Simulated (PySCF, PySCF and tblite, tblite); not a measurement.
# C6H11O2S+: a path driven as rotation about a bond, and NMR exchange, part 2 of 3

PySCF and tblite. Atoms count from 0. Earlier steps stand in the parts before.

## Step 7: Shieldings, saddle of leg 1: PBE0/pcSseg-1

The job: settings as JSON, then the geometry in Å.

```
{"job": {"kind": "nmr", "xc": "PBE0", "basis": "pcSseg-1", "pop": false}, "charge": 1, "multiplicity": 1}
C     -2.818504    -0.345077     0.472716
C     -1.878999     0.631363    -0.021279
C     -0.629654     0.300169    -0.663516
C     -0.363408     0.114322    -2.101405
C      0.215714     0.216590     0.360283
S      1.985987    -0.232957     0.003914
C      2.752454    -0.104868     1.627865
O      1.921055    -1.588365    -0.432547
O      2.477016     0.774023    -0.876245
H     -3.187889    -0.121329     1.476813
H     -3.713865    -0.236239    -0.161152
H     -2.466405    -1.370958     0.390549
H     -2.091659     1.681661     0.161045
H     -0.827464    -0.812581    -2.440502
H      0.703328     0.063410    -2.293812
H     -0.802091     0.932618    -2.670724
H     -0.015066     0.354101     1.402870
H      3.802045    -0.348188     1.493685
H      2.650514     0.914432     1.979178
H      2.286890    -0.822127     2.292263
```

What it wrote:

```text
coarse grid: 17136 points
cycle   1  E = -782.4539680980  dE =  2.241e+00  |g| = 1.189e+00  |ddm| = 4.169e+00
cycle   2  E = -779.6774141761  dE =  2.777e+00  |g| = 3.226e+00  |ddm| = 3.641e+00
cycle   3  E = -782.6120393333  dE = -2.935e+00  |g| = 6.321e-01  |ddm| = 3.184e+00
cycle   4  E = -782.7281392801  dE = -1.161e-01  |g| = 1.819e-01  |ddm| = 7.811e-01
cycle   5  E = -782.7309091874  dE = -2.770e-03  |g| = 1.472e-01  |ddm| = 2.828e-01
cycle   6  E = -782.7360874376  dE = -5.178e-03  |g| = 3.569e-02  |ddm| = 1.515e-01
cycle   7  E = -782.7364350660  dE = -3.476e-04  |g| = 1.035e-02  |ddm| = 4.504e-02
cycle   8  E = -782.7364601853  dE = -2.512e-05  |g| = 3.640e-03  |ddm| = 1.157e-02
cycle   9  E = -782.7364622431  dE = -2.058e-06  |g| = 2.215e-03  |ddm| = 4.316e-03
final grid: 160504 points
cycle  10  E = -782.8128024069  dE = -2.467e-05  |g| = 1.392e-02  |ddm| = 3.791e-02
cycle  11  E = -782.8127114394  dE =  9.097e-05  |g| = 2.439e-02  |ddm| = 3.342e-02
cycle  12  E = -782.8128438096  dE = -1.324e-04  |g| = 3.408e-03  |ddm| = 2.380e-02
cycle  13  E = -782.8128463120  dE = -2.502e-06  |g| = 5.449e-04  |ddm| = 2.792e-03
cycle  14  E = -782.8128463590  dE = -4.702e-08  |g| = 2.769e-04  |ddm| = 6.503e-04
cycle  15  E = -782.8128463773  dE = -1.823e-08  |g| = 3.902e-05  |ddm| = 2.733e-04
cycle  16  E = -782.8128463777  dE = -4.034e-10  |g| = 1.481e-05  |ddm| = 5.833e-05
converged SCF energy = -782.8128463777

GIAO shielding tensors (ppm)
atom      isotropic    diamagn.    paramagn.     s11        s22        s33       span
  0 C      130.906     254.073    -123.167     76.337    152.187    164.194     87.857
  1 C     -121.622     261.861    -383.483   -306.896   -205.682    147.714    454.610
  2 C       10.547     268.787    -258.240   -117.945     51.184     98.401    216.346
  3 C      171.877     246.931     -75.054    144.037    178.660    192.932     48.894
  4 C       80.782     272.370    -191.588     21.497     46.708    174.140    152.644
  5 S      189.674    1055.803    -866.130     34.153    150.375    384.494    350.340
  6 C      131.659     255.671    -124.013    100.862    104.145    189.968     89.106
  7 O        8.003     401.377    -393.374    -76.413     -4.708    105.129    181.542
  8 O       29.619     399.852    -370.233    -34.465      9.838    113.483    147.949
  9 H       26.707      27.145      -0.438     24.813     24.971     30.338      5.525
 10 H       27.702      24.683       3.018     23.730     26.013     33.362      9.632
 11 H       27.667      31.315      -3.648     24.989     28.089     29.922      4.933
 12 H       19.840      31.732     -11.892     11.138     22.378     26.006     14.868
 13 H       29.155      29.075       0.080     25.010     26.588     35.868     10.858
 14 H       26.563      30.650      -4.087     20.652     27.179     31.858     11.206
 15 H       29.184      28.403       0.781     25.200     26.303     36.051     10.851
 16 H       26.573      39.485     -12.912     22.943     24.876     31.900      8.957
 17 H       27.729      24.335       3.393     25.231     25.370     32.586      7.354
 18 H       28.399      30.108      -1.709     25.627     26.374     33.195      7.569
 19 H       28.439      30.642      -2.203     25.565     26.547     33.205      7.641
```

Wall time 65 s (1 thread of Arm Neoverse N1, shared host); peak memory 0.98 GiB.

Key values: HOMO -12.38 eV, LUMO -9.12 eV.

## Step 8: Shieldings, end: PBE0/pcSseg-1

The job: settings as JSON, then the geometry in Å.

```
{"job": {"kind": "nmr", "xc": "PBE0", "basis": "pcSseg-1", "pop": false}, "charge": 1, "multiplicity": 1}
C     -2.799406    -0.187491     0.771643
C     -2.083361     0.266163    -0.404373
C     -0.710874     0.291470    -0.651372
C     -0.216612     0.675009    -2.007688
C      0.192788     0.014462     0.355861
S      1.907634    -0.365864     0.045082
C      2.830737    -0.249945     1.576292
O      1.410533    -1.720253    -0.168856
O      2.532260     0.345587    -1.009131
H     -3.402370     0.634101     1.174137
H     -3.552112    -0.917925     0.452257
H     -2.185246    -0.617415     1.555631
H     -2.712810     0.648340    -1.202848
H      0.255218    -0.189154    -2.474471
H      0.541816     1.451484    -1.949194
H     -1.026801     1.012843    -2.646998
H     -0.123424    -0.321162     1.331029
H      3.824544    -0.642643     1.383350
H      2.900905     0.794512     1.856338
H      2.337411    -0.841744     2.337233
```

What it wrote:

```text
coarse grid: 17136 points
cycle   1  E = -782.4873224002  dE =  2.212e+00  |g| = 1.185e+00  |ddm| = 4.219e+00
cycle   2  E = -780.9093821496  dE =  1.578e+00  |g| = 2.879e+00  |ddm| = 3.369e+00
cycle   3  E = -782.7096100452  dE = -1.800e+00  |g| = 4.610e-01  |ddm| = 2.656e+00
cycle   4  E = -782.7503176818  dE = -4.071e-02  |g| = 2.660e-01  |ddm| = 6.011e-01
cycle   5  E = -782.7613214874  dE = -1.100e-02  |g| = 1.336e-01  |ddm| = 2.874e-01
cycle   6  E = -782.7651674225  dE = -3.846e-03  |g| = 1.801e-02  |ddm| = 1.205e-01
cycle   7  E = -782.7652282910  dE = -6.087e-05  |g| = 1.113e-02  |ddm| = 2.555e-02
cycle   8  E = -782.7652579900  dE = -2.970e-05  |g| = 2.312e-03  |ddm| = 1.018e-02
cycle   9  E = -782.7652592749  dE = -1.285e-06  |g| = 7.492e-04  |ddm| = 2.885e-03
final grid: 160504 points
cycle  10  E = -782.8424062051  dE = -2.830e-05  |g| = 1.347e-02  |ddm| = 3.653e-02
cycle  11  E = -782.8422964052  dE =  1.098e-04  |g| = 2.605e-02  |ddm| = 3.026e-02
cycle  12  E = -782.8424413864  dE = -1.450e-04  |g| = 5.524e-03  |ddm| = 2.265e-02
cycle  13  E = -782.8424473349  dE = -5.948e-06  |g| = 1.197e-03  |ddm| = 4.293e-03
cycle  14  E = -782.8424475964  dE = -2.615e-07  |g| = 2.604e-04  |ddm| = 1.139e-03
cycle  15  E = -782.8424476108  dE = -1.439e-08  |g| = 1.104e-04  |ddm| = 3.454e-04
cycle  16  E = -782.8424476138  dE = -3.049e-09  |g| = 3.622e-05  |ddm| = 1.289e-04
cycle  17  E = -782.8424476141  dE = -3.060e-10  |g| = 1.050e-05  |ddm| = 3.652e-05
converged SCF energy = -782.8424476141

GIAO shielding tensors (ppm)
atom      isotropic    diamagn.    paramagn.     s11        s22        s33       span
  0 C      154.755     252.466     -97.711    116.286    169.079    178.899     62.613
  1 C      -56.033     257.554    -313.587   -192.244   -114.012    138.158    330.402
  2 C       42.150     263.646    -221.496    -26.396     -8.613    161.459    187.855
  3 C      165.628     247.459     -81.830    154.177    160.862    181.846     27.669
  4 C       17.773     271.536    -253.763    -65.354     -7.565    126.237    191.591
  5 S      190.906    1056.866    -865.960     29.043    189.495    354.179    325.136
  6 C      138.617     255.595    -116.978    103.635    120.546    191.669     88.034
  7 O       31.046     403.410    -372.364   -117.267     82.826    127.577    244.844
  8 O      108.895     399.061    -290.166     -7.695    159.726    174.654    182.349
  9 H       28.220      26.293       1.927     25.031     25.295     34.334      9.304
 10 H       28.049      26.084       1.965     24.779     25.318     34.049      9.271
 11 H       28.411      32.589      -4.177     24.150     29.460     31.624      7.475
 12 H       21.757      32.102     -10.344     15.207     21.574     28.491     13.284
 13 H       28.800      29.870      -1.070     24.083     29.022     33.295      9.212
 14 H       28.504      30.763      -2.259     23.128     29.334     33.049      9.921
 15 H       29.351      29.997      -0.646     24.877     27.441     35.734     10.858
 16 H       23.573      38.163     -14.590     19.744     23.231     27.743      8.000
 17 H       27.519      23.901       3.618     24.476     25.287     32.794      8.318
 18 H       28.007      28.936      -0.929     24.892     26.020     33.108      8.216
 19 H       28.612      30.027      -1.415     24.614     26.798     34.425      9.811
```

Run time: 67 s. Hardware: 1 thread of Arm Neoverse N1, shared host; peak memory 0.99 GiB.

In short: HOMO -12.74 eV, LUMO -8.69 eV.

## Step 9: Kinetics and line shapes

The job: settings as JSON, then the geometry in Å.

```
{"job": {"smiles": "C[CH+]/C(C)=C/S(C)(=O)=O", "charge": 1, "mult": 1, "motion": "rotation", "what": "allyl or dienyl ion", "atoms": [2, 1], "drives": [{"terms": [["t", [3, 2, 1, 0], 0.25], ["t", [3, 2, 1, 12], 0.25], ["t", [4, 2, 1, 0], 0.25], ["t", [4, 2, 1, 12], 0.25]], "by": 180, "n": 12}], "study": "path", "level": {"kind": "nmr", "xc": "PBE0", "basis": "pcSseg-1"}, "fields": [300, 500, 900], "first": 5, "seed": 947, "kind": "path"}, "charge": 1, "multiplicity": 1}
C     -3.199103     0.166491    -0.307298
C     -1.913717     0.371619     0.321577
C     -0.678528    -0.042906    -0.184409
C     -0.581692    -0.710500    -1.516004
C      0.425083     0.139354     0.623556
S      2.121025     0.131314     0.050121
C      3.206212    -0.007821     1.467661
O      2.433206    -0.826000    -0.950248
O      1.895580     1.521522    -0.311392
H     -3.906656    -0.268259     0.406293
H     -3.637239     1.150950    -0.518771
H     -3.163288    -0.417481    -1.221147
H     -1.923043     0.883816     1.277844
H     -1.186308    -1.615799    -1.533458
H      0.442625    -0.977500    -1.748985
H     -0.949153    -0.043556    -2.293949
H      0.333741     0.665780     1.563037
H      4.222910     0.123293     1.109816
H      2.960048     0.766516     2.183444
H      3.093146    -1.000156     1.887817
```

What it wrote:

```text
stationary points (kcal/mol above the start)
  n  kind          group   xTB      DFT    lowest mode
  0  minimum      C1       0.00     0.00      50.6
  1  saddle       C1      11.01    21.63    -227.6
  2  minimum      C1       1.84     3.02      36.0

GFN2-xTB energies: T/K, barrier G, reaction G (kcal/mol), k forward, k back (1/s)
 150.00     9.44     1.69     0.0553       15.8
 200.00     9.43     1.65        206    1.3e+04
 250.00     9.43     1.60   2.98e+04   7.47e+05
 298.15     9.43     1.55   7.57e+05   1.04e+07
 350.00     9.44     1.50   9.29e+06   8.06e+07
 400.00     9.45     1.45    5.7e+07   3.54e+08
 500.00     9.49     1.35   7.39e+08   2.86e+09

PBE0/pcSseg-1 + D3(BJ) energies: T/K, barrier G, reaction G (kcal/mol), k forward, k back (1/s)
 150.00    20.06     2.87   1.83e-17    2.8e-13
 200.00    20.06     2.83   5.06e-10   6.28e-07
 250.00    20.05     2.79   1.53e-05    0.00418
 298.15    20.06     2.74     0.0123       1.26
 350.00    20.07     2.69       2.16        103
 400.00    20.08     2.64       89.3   2.47e+03
 500.00    20.12     2.53   1.68e+04   2.14e+05
```

Barriers by level (kcal/mol; entropies in cal/(mol K)). Zero-point and thermal terms come from xTB in every row. ΔG‡ leaves symmetry out; the rate counts one path; effective ΔG‡, where given, is the barrier that would give that rate by Eyring's equation alone:

```csv
level,ΔE‡,with zero-point,ΔH‡,ΔS‡,ΔG‡ (298 K),ΔE of reaction,k at 298 K (1/s),effective ΔG‡
GFN2-xTB,11.01,9.48,9.36,-0.2,9.43,1.84,7.6e+05,9.43
PBE0/pcSseg-1 + D3(BJ),21.63,20.11,19.99,-0.2,20.06,3.02,0.012,20.06
```

Sites that the driver pairs across this motion, and where their lines would merge (no couplings; faster rotations or exchange between molecules can average them sooner):

```csv
nucleus,sites: shielding (ppm),proton frequency (MHz),spread (Hz),coalescence (K),lines at 298 K
17O,O7: 113.1; O7 (end): 31.0,900,10019,not given,–
17O,O8: 27.1; O8 (end): 108.9,900,9980,not given,–
13C,C4: 2.7; C4 (end): 17.8,900,3411,not given,–
13C,C3: 174.9; C3 (end): 165.6,900,2094,not given,–
13C,C2: 37.3; C2 (end): 42.1,900,1092,not given,–
13C,C1: -60.3; C1 (end): -56.0,900,969,not given,–
13C,C0: 150.6; C0 (end): 154.8,900,948,not given,–
1H,H16: 24.02; H16 (end): 23.57,900,404,not given,–
```

A dash: the driver gave no coalescence for this row (it judged the minor form too scarce).

Rows that set an atom against itself at the end compare its shielding in the two forms.

Lines of quadrupolar nuclei are broad, so their coalescence could hardly be seen.

## Step 10: Shieldings, start: PBE0/pcseg-1

The job: settings as JSON, then the geometry in Å.

```
{"job": {"kind": "nmr", "xc": "PBE0", "basis": "pcseg-1", "pop": false}, "charge": 1, "multiplicity": 1}
C     -3.199103     0.166491    -0.307298
C     -1.913717     0.371619     0.321577
C     -0.678528    -0.042906    -0.184409
C     -0.581692    -0.710500    -1.516004
C      0.425083     0.139354     0.623556
S      2.121025     0.131314     0.050121
C      3.206212    -0.007821     1.467661
O      2.433206    -0.826000    -0.950248
O      1.895580     1.521522    -0.311392
H     -3.906656    -0.268259     0.406293
H     -3.637239     1.150950    -0.518771
H     -3.163288    -0.417481    -1.221147
H     -1.923043     0.883816     1.277844
H     -1.186308    -1.615799    -1.533458
H      0.442625    -0.977500    -1.748985
H     -0.949153    -0.043556    -2.293949
H      0.333741     0.665780     1.563037
H      4.222910     0.123293     1.109816
H      2.960048     0.766516     2.183444
H      3.093146    -1.000156     1.887817
```

What it wrote:

```text
coarse grid: 17136 points
cycle   1  E = -782.4805109574  dE =  2.194e+00  |g| = 1.092e+00  |ddm| = 4.682e+00
cycle   2  E = -781.0125256581  dE =  1.468e+00  |g| = 2.731e+00  |ddm| = 3.584e+00
cycle   3  E = -782.6827224872  dE = -1.670e+00  |g| = 4.337e-01  |ddm| = 2.795e+00
cycle   4  E = -782.7216498422  dE = -3.893e-02  |g| = 2.326e-01  |ddm| = 6.588e-01
cycle   5  E = -782.7302604497  dE = -8.611e-03  |g| = 1.166e-01  |ddm| = 2.934e-01
cycle   6  E = -782.7333214900  dE = -3.061e-03  |g| = 1.429e-02  |ddm| = 1.225e-01
cycle   7  E = -782.7333634948  dE = -4.200e-05  |g| = 8.617e-03  |ddm| = 2.414e-02
cycle   8  E = -782.7333816760  dE = -1.818e-05  |g| = 1.818e-03  |ddm| = 9.278e-03
cycle   9  E = -782.7333824528  dE = -7.767e-07  |g| = 7.249e-04  |ddm| = 2.818e-03
final grid: 160504 points
cycle  10  E = -782.8111299933  dE = -2.825e-05  |g| = 1.217e-02  |ddm| = 4.135e-02
cycle  11  E = -782.8110480659  dE =  8.193e-05  |g| = 2.255e-02  |ddm| = 3.204e-02
cycle  12  E = -782.8111616971  dE = -1.136e-04  |g| = 4.740e-03  |ddm| = 2.340e-02
cycle  13  E = -782.8111662432  dE = -4.546e-06  |g| = 9.769e-04  |ddm| = 4.353e-03
cycle  14  E = -782.8111664245  dE = -1.813e-07  |g| = 2.030e-04  |ddm| = 1.037e-03
cycle  15  E = -782.8111664329  dE = -8.422e-09  |g| = 8.728e-05  |ddm| = 3.192e-04
cycle  16  E = -782.8111664348  dE = -1.860e-09  |g| = 3.421e-05  |ddm| = 1.267e-04
cycle  17  E = -782.8111664351  dE = -2.949e-10  |g| = 7.899e-06  |ddm| = 3.881e-05
converged SCF energy = -782.8111664351

GIAO shielding tensors (ppm)
atom      isotropic    diamagn.    paramagn.     s11        s22        s33       span
  0 C      162.437     250.039     -87.602    124.975    174.183    188.152     63.177
  1 C      -49.062     260.288    -309.351   -199.874    -96.077    148.763    348.637
  2 C       45.254     266.758    -221.504    -20.810     -7.325    163.896    184.706
  3 C      185.019     248.039     -63.020    170.623    189.838    194.596     23.973
  4 C       11.340     272.608    -261.268    -65.415    -21.460    120.893    186.309
  5 S      187.935    1057.929    -869.994     28.704    195.869    339.233    310.529
  6 C      151.218     258.750    -107.532    116.748    132.731    204.174     87.426
  7 O      134.585     395.883    -261.297     26.481    179.363    197.912    171.431
  8 O       49.302     400.330    -351.028    -97.985    100.146    145.746    243.731
  9 H       28.122      25.449       2.673     24.689     25.649     34.028      9.339
 10 H       28.232      25.563       2.669     24.956     25.362     34.378      9.422
 11 H       28.079      29.758      -1.679     23.665     29.766     30.807      7.141
 12 H       22.180      34.577     -12.397     15.117     22.851     28.572     13.454
 13 H       29.538      30.638      -1.100     25.142     27.728     35.744     10.602
 14 H       27.555      31.897      -4.343     19.718     27.283     35.664     15.946
 15 H       29.599      30.572      -0.973     25.443     27.492     35.861     10.419
 16 H       24.244      38.037     -13.793     20.243     24.191     28.298      8.055
 17 H       27.845      23.844       4.001     24.761     25.690     33.084      8.323
 18 H       28.844      30.298      -1.454     24.817     27.007     34.707      9.890
 19 H       28.295      29.979      -1.684     25.176     26.384     33.324      8.148
```

Wall time 52 s (1 thread of Arm Neoverse N1, shared host); peak memory 0.88 GiB.

Key values: HOMO -12.82 eV, LUMO -8.68 eV.

(Continued in part 3 of 3.)
